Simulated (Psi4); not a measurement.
# MoCl2O2 (molybdenum dichloride dioxide): PBE/def2-SVP (core potential)

Aim: the vertical singlet–triplet gap of MoCl2O2 (molybdenum dichloride dioxide) at PBE/def2-SVP (core potential), from 2 runs. 

The calculation is run with Psi4 1.11.

10 further runs of the same task are left out: 8 that didn't finish, 2 set aside as unsound or not needed.

## 1. The system as given

The species is MoCl2O2 (5 atoms), meant as a singlet with charge 0. As SMILES, `O=[Mo](=O)(Cl)Cl`. The shape is that of a PBE0-D4/def2-TZVP optimisation.

Bond lengths: O1–Mo2 1.663 Å, Mo2–O3 1.663 Å, Mo2–Cl4 2.242 Å, Mo2–Cl5 2.242 Å. Angles: O1–Mo2–O3 106.8°, O1–Mo2–Cl4 109.6°, O1–Mo2–Cl5 109.6°, O3–Mo2–Cl4 109.6°, O3–Mo2–Cl5 109.6°, Cl4–Mo2–Cl5 111.7°.

## 2. The energy at PBE/def2-SVP (core potential)

Input file run.py:

```python
import psi4

psi4.set_memory(2200000000)
psi4.set_num_threads(1)
psi4.set_output_file('output.dat', False)

mol = psi4.geometry("""
0 1
O      0.160790    -0.193810     1.710330
Mo     0.067390    -0.061640     0.055230
O      1.227030    -1.074450    -0.573270
Cl    -1.960190    -0.720580    -0.637400
Cl     0.504990     2.050480    -0.554890
symmetry c1
""")

psi4.set_options({
    'puream': True,
    'e_convergence': 1e-09,
    'd_convergence': 1e-08,
    'scf_type': 'pk',
    'dft_radial_points': 99,
    'dft_spherical_points': 590,
})

result, w = psi4.energy('pbe/def2-SVP', molecule=mol, return_wfn=True)
psi4.oeprop(w, 'WIBERG_LOWDIN_INDICES', 'MAYER_INDICES', 'MULLIKEN_CHARGES', title='PBE')
print('E =', round(result, 9))
```

On the command line:

```bash
$ python run.py
```

output.dat:

```text
Psi4 1.11 release

   => Loading Basis Set <=

    Name: DEF2-SVP
    Role: ORBITAL
    Keyword: BASIS

    !!!  WARNING: ECP capability is in beta. Please check occupations closely.  !!!

         ---------------------------------------------------------
                                   SCF
                              RKS Reference
                        1 Threads,   2098 MiB Core
         ---------------------------------------------------------

  ==> Geometry <==

    Molecular point group: c1
    Full point group: C1

    Geometry (in Angstrom), charge = 0, multiplicity = 1:

       Center              X                  Y                   Z               Mass
    ------------   -----------------  -----------------  -----------------  -----------------
         O            0.271336173461    -0.294816759304     1.800898253116    15.994914619570
         MO           0.177936173461    -0.162646759304     0.145798253116    97.905404820000
         O            1.337576173461    -1.175456759304    -0.482701746884    15.994914619570
         CL          -1.849643826539    -0.821586759304    -0.546831746884    34.968852682000
         CL           0.615536173461     1.949473240696    -0.464321746884    34.968852682000

  Running in c1 symmetry.

  Rotational constants: A =      0.09191  B =      0.05664  C =      0.04593 [cm^-1]
  Rotational constants: A =   2755.52166  B =   1697.99687  C =   1376.90794 [MHz]
  Nuclear repulsion =  327.309723448332477

  Charge       = 0
  Multiplicity = 1
  Electrons    = 64
  Nalpha       = 32
  Nbeta        = 32

  ==> Algorithm <==

  SCF Algorithm Type is PK.
  DIIS enabled.
  MOM disabled.
  Fractional occupation disabled.
  Guess Type is SAD.
  Energy threshold   = 1.00e-09
  Density threshold  = 1.00e-08
  Integral threshold = 1.00e-12

  ==> Primary Basis <==

  Basis Set: DEF2-SVP
    Blend: DEF2-SVP
    Number of shells: 39
    Number of basis functions: 95
    Number of Cartesian functions: 104
    Spherical Harmonics?: true
    Max angular momentum: 3

  Core potential: DEF2-SVP
    Number of shells: 4
    Number of ECP primitives: 14
    Number of ECP core electrons: 28
    Max angular momentum: 3

  ==> DFT Potential <==

   => LibXC <=

    Version 7.1.2

   => Composite Functional: PBE <=

    PBE GGA Exchange-Correlation Functional

    Deriv               =              1
    GGA                 =           TRUE
    Meta                =          FALSE

    Exchange Hybrid     =          FALSE
    MP2 Hybrid          =          FALSE

   => Exchange Functionals <=

    1.0000     XC_GGA_X_PBE

   => Correlation Functionals <=

    1.0000     XC_GGA_C_PBE

   => LibXC Density Thresholds  <==

    XC_GGA_C_PBE:  1.00E-12
    XC_GGA_X_PBE:  1.00E-15

   => Molecular Quadrature <=

    Radial Scheme          =       TREUTLER
    Pruning Scheme         =           NONE
    Nuclear Scheme         =       TREUTLER

    Blocking Scheme        =         OCTREE
    BS radius alpha        =              1
    Pruning alpha          =              1
    Radial Points          =             99
    Spherical Points       =            590
    Total Points           =         279733
    Total Blocks           =           2179
    Max Points             =            256
    Max Functions          =             91
    Weights Tolerance      =       1.00E-15

  ==> Integral Setup <==

  Using in-core PK algorithm.
   Calculation information:
      Number of atoms:                   5
      Number of AO shells:              39
      Number of primitives:             79
      Number of atomic orbitals:       104
      Number of basis functions:        95

      Integral cutoff                 1.00e-12
      Number of threads:                 1

  Performing in-core PK
  Using 20798160 doubles for integral storage.
  We computed 247356 shell quartets total.
  Whereas there are 304590 unique shell quartets.

  ==> DiskJK: Disk-Based J/K Matrices <==

    J tasked:                  Yes
    K tasked:                   No
    wK tasked:                  No
    Memory [MiB]:             1015
    Schwarz Cutoff:          1E-12

  Cached 100.0% of DFT collocation blocks in 0.545 [GiB].

  Minimum eigenvalue in the overlap matrix is 1.2776056030E-02.
  Reciprocal condition number of the overlap matrix is 3.2155617183E-03.
    Using symmetric orthogonalization.

  ==> Pre-Iterations <==

  SCF Guess: Superposition of Atomic Densities via on-the-fly atomic UHF (no occupation information).

   -------------------------
    Irrep   Nso     Nmo
   -------------------------
     A         95      95
   -------------------------
    Total      95      95
   -------------------------

  ==> Iterations <==

                        Total Energy        Delta E     RMS |[F,P]|

   @RKS iter SAD: -1137.69040964496799   -1.13769e+03   0.00000e+00
   @RKS iter   1: -1137.27682266183911    4.13587e-01   1.66916e-02 DIIS/ADIIS
   @RKS iter   2: -1120.87446178192727    1.64024e+01   4.80320e-02 DIIS/ADIIS
   @RKS iter   3: -1137.51671023366612   -1.66422e+01   1.41175e-02 DIIS/ADIIS
   @RKS iter   4: -1137.83928260221114   -3.22572e-01   1.06228e-02 DIIS/ADIIS
   @RKS iter   5: -1138.24618474955878   -4.06902e-01   5.84876e-03 DIIS/ADIIS
   @RKS iter   6: -1138.30968914406799   -6.35044e-02   4.03987e-03 DIIS/ADIIS
   @RKS iter   7: -1138.35992268136670   -5.02335e-02   1.56803e-03 DIIS/ADIIS
   @RKS iter   8: -1138.36605381774189   -6.13114e-03   7.45948e-04 DIIS/ADIIS
   @RKS iter   9: -1138.36740946094824   -1.35564e-03   4.28996e-04 DIIS/ADIIS
   @RKS iter  10: -1138.36800081857291   -5.91358e-04   1.86284e-04 DIIS/ADIIS
   @RKS iter  11: -1138.36812670617110   -1.25888e-04   3.86431e-05 DIIS
   @RKS iter  12: -1138.36813254821618   -5.84205e-06   9.47214e-06 DIIS
   @RKS iter  13: -1138.36813295612114   -4.07905e-07   9.23309e-07 DIIS
   @RKS iter  14: -1138.36813295947968   -3.35854e-09   1.79842e-07 DIIS
   @RKS iter  15: -1138.36813295960405   -1.24373e-10   2.30367e-08 DIIS
   @RKS iter  16: -1138.36813295960587   -1.81899e-12   2.66344e-09 DIIS
  Energy and wave function converged.

  ==> Post-Iterations <==

   Electrons on quadrature grid:
      Ntotal   =   63.9999979091 ; deviation = -2.091e-06

    Orbital Energies [Eh]
    ---------------------

    Doubly Occupied:

       1A   -100.676413     2A   -100.676387     3A    -18.820493
       4A    -18.820489     5A     -9.212596     6A     -9.212576
       7A     -7.039315     8A     -7.039305     9A     -7.035035
      10A     -7.035021    11A     -7.033841    12A     -7.033836
      13A     -2.571996    14A     -1.626757    15A     -1.617941
      16A     -1.605180    17A     -0.863304    18A     -0.856117
      19A     -0.773596    20A     -0.769233    21A     -0.425055
      22A     -0.415200    23A     -0.411230    24A     -0.408248
      25A     -0.395473    26A     -0.372263    27A     -0.346254
      28A     -0.326796    29A     -0.324408    30A     -0.314888
      31A     -0.313933    32A     -0.304488

    Virtual:

      33A     -0.159374    34A     -0.138755    35A     -0.121833
      36A     -0.071366    37A     -0.046951    38A     -0.023388
      39A      0.034970    40A      0.042729    41A      0.045175
      42A      0.134019    43A      0.229072    44A      0.245060
      45A      0.247632    46A      0.261952    47A      0.271244
      48A      0.307089    49A      0.342323    50A      0.346458
      51A      0.559612    52A      0.587462    53A      0.632433
      54A      0.632581    55A      0.662244    56A      0.672374
      57A      0.692217    58A      0.699619    59A      0.702158
      60A      0.706113    61A      0.712350    62A      0.716863
      63A      0.828845    64A      0.851424    65A      0.853727
      66A      0.887764    67A      0.915214    68A      0.965602
      69A      1.001246    70A      1.019604    71A      1.116899
      72A      1.148284    73A      1.161492    74A      1.170277
      75A      1.208292    76A      1.232164    77A      1.241994
      78A      1.265217    79A      1.363740    80A      1.428639
      81A      1.452649    82A      1.479253    83A      1.520740
      84A      1.633166    85A      2.480089    86A      2.485387
      87A      2.501473    88A      2.527269    89A      2.681465
      90A      2.683262    91A      2.699323    92A      2.721563
      93A      2.779375    94A      3.061569    95A     39.293207

    Final Occupation by Irrep:
              A
    DOCC [    32 ]
    NA   [    32 ]
    NB   [    32 ]

  @RKS Final Energy: -1138.36813295960587

   => Energetics <=

    Nuclear Repulsion Energy =            327.3097234483324769
    One-Electron Energy =               -2244.7018027656054073
    Two-Electron Energy =                 859.9821199209967517
    DFT Exchange-Correlation Energy =     -80.9581735633299076
    Empirical Dispersion Energy =           0.0000000000000000
    VV10 Nonlocal Energy =                  0.0000000000000000
    Total Energy =                      -1138.3681329596058731

Computation Completed

Properties will be evaluated at   0.000000,   0.000000,   0.000000 [a0]

Properties computed using the SCF density matrix

 Multipole Moments:

 ------------------------------------------------------------------------------------
     Multipole            Electronic (a.u.)      Nuclear  (a.u.)        Total (a.u.)
 ------------------------------------------------------------------------------------

 L = 1.  Multiply by 2.5417464519 to convert [e a0] to [Debye]
 Dipole X            :         10.3211657          -10.6153946           -0.2942289
 Dipole Y            :         -9.4345241            9.7034175            0.2688934
 Dipole Z            :          8.4570774           -8.6981482           -0.2410708
 Magnitude           :                                                    0.4658212

 ------------------------------------------------------------------------------------

	total time  =         10 seconds =       0.17 minutes

Properties will be evaluated at   0.000000,   0.000000,   0.000000 [a0]

Properties computed using the PBE density matrix

  Mulliken Charges: (a.u.)
   Center  Symbol    Alpha    Beta     Spin     Total
       1     O     4.12593  4.12593  0.00000 -0.25186
       2    MO     6.62023  6.62023  0.00000  0.75954
       3     O     4.12593  4.12593  0.00000 -0.25186
       4    CL     8.56396  8.56396  0.00000 -0.12792
       5    CL     8.56394  8.56394  0.00000 -0.12789

   Total alpha = 32.00000, Total beta = 32.00000, Total charge =  0.00000

  Mayer Bond Indices:

  Irrep: 1 Size: 5 x 5

                 1                   2                   3                   4                   5

    1     0.00000000000000     2.12845746360551     0.15706439723139     0.09465548571198     0.09466453736092
    2     2.12845746360551     0.00000000000000     2.12845333344424     1.23006802771719     1.23009581141826
    3     0.15706439723139     2.12845333344424     0.00000000000000     0.09465441856422     0.09466686132114
    4     0.09465548571198     1.23006802771719     0.09465441856422     0.00000000000000     0.04283273479035
    5     0.09466453736092     1.23009581141826     0.09466686132114     0.04283273479035     0.00000000000000

  Atomic Valences:

 #  #
 Irrep: 1
      1:    2.474841883909799
      2:    6.717074636185207
      3:    2.474839010560997
      4:    1.462210666783743
      5:    1.462259944890670

  Wiberg Bond Indices using Orthogonal Lowdin Orbitals:

  Irrep: 1 Size: 5 x 5

                 1                   2                   3                   4                   5

    1     0.00000000000000     2.66258017659659     0.17009437509941     0.11049902386683     0.11051363387574
    2     2.66258017659659     0.00000000000000     2.66257361740528     1.72628888675281     1.72633417102646
    3     0.17009437509941     2.66257361740528     0.00000000000000     0.11049883130059     0.11051439744682
    4     0.11049902386683     1.72628888675281     0.11049883130059     0.00000000000000     0.06244508253966
    5     0.11051363387574     1.72633417102646     0.11051439744682     0.06244508253966     0.00000000000000

  Atomic Valences:

 #  #
 Irrep: 1
      1:    3.053687209438563
      2:    8.777776851781139
      3:    3.053681221252099
      4:    2.009731824459893
      5:    2.009807284888684
```

The script printed:

```text
E = -1138.36813296
```

Wall time 11 s (1 thread of Intel Xeon 6975P-C (Granite Rapids), shared host); peak memory 0.93 GiB.

(Part 1 of 2 ends here.)
